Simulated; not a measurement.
Run this with the program through its Python package and show what comes out.

Script `c3h7nsi.py`:
```python
'''X-H bond energies and deprotonation of C3H7NSi without relaxation.'''

import dft

params = {
    'basis': 'cc-pVDZ',
    'functional': 'B3LYP',
}


def total_energy(molecule, charge=0, unpaired=0):
    calc = molecule.calculation().basis(gaussian=params['basis']).functional(params['functional'])
    if charge:
        calc = calc.charge(charge)
    if unpaired:
        calc = calc.spin('collinear', total=unpaired)
    return calc.run(threads=1, backend='cpu').report['free_energy_ev']

def without(molecule, index):
    rest = dft.Crystal.molecule()
    for i, site in enumerate(molecule.cartesian_sites):
        if i != index:
            rest = rest.atom(site.symbol, site.position_ang)
    return rest


def main() -> None:
    geometry_ang = [
        ('C', (-0.9536, -1.5438, 2.0106)),
        ('C', (-0.421, -0.5466, 1.056)),
        ('C', (0.0304, 0.2431, 0.2708)),
        ('Si', (0.8803, 1.4609, -0.9308)),
        ('N', (0.7183, 0.741, -2.4912)),
        ('H', (-1.4572, -2.3243, 1.466)),
        ('H', (-0.2116, -1.8943, 2.6778)),
        ('H', (-1.7385, -1.0044, 2.5993)),
        ('H', (0.041, 2.7275, -0.9357)),
        ('H', (2.238, 1.6947, -0.6205)),
        ('H', (1.1892, -0.1453, -2.4215)),
        ('H', (-0.2384, 0.5363, -2.6469)),
    ]
    mol = dft.Crystal.molecule()
    for symbol, xyz in geometry_ang:
        mol = mol.atom(symbol, xyz)

    whole = total_energy(mol, 0)
    hydrogen = total_energy(dft.Crystal.molecule().atom('H', (0, 0, 0)), 0, 1)
    print(f'E(molecule) = {whole:.5f} eV, E(H) = {hydrogen:.5f} eV')
    for index in [7, 9, 11]:
        radical = total_energy(without(mol, index), 0, 1)
        print(f'H{index}: homolysis {96.485332 * (radical + hydrogen - whole):.1f} kJ/mol')
        anion = total_energy(without(mol, index), -1)
        print(f'H{index}: loss of a proton {96.485332 * (anion - whole):.1f} kJ/mol')


if __name__ == '__main__':
    main()
```

Running `python c3h7nsi.py` prints:
```text
E(molecule) = -12592.19947 eV, E(H) = -13.63992 eV
H7: homolysis 431.7 kJ/mol
H7: loss of a proton 1677.4 kJ/mol
H9: homolysis 388.9 kJ/mol
H9: loss of a proton 1634.9 kJ/mol
H11: homolysis 462.5 kJ/mol
H11: loss of a proton 1674.1 kJ/mol
```

Reading the output:
- Total energies depend on the basis set; only differences at equal settings carry meaning.
- The geometry is a force-field or estimated start, not a minimum of this method, and the basis set is short of its limit. All parts are taken at fixed geometry, without zero-point energy.
- b3lyp holds the VWN-RPA fit, as in Gaussian; the form of ORCA and Turbomole is b3lyp5.
- Anions want diffuse functions, which this basis lacks.
- The whole script took 28 s on 1 thread of Arm Neoverse V2, with other jobs on the host, peak memory 0.32 GiB.

(Lines on the test bed's own set-up are left out of the output.)
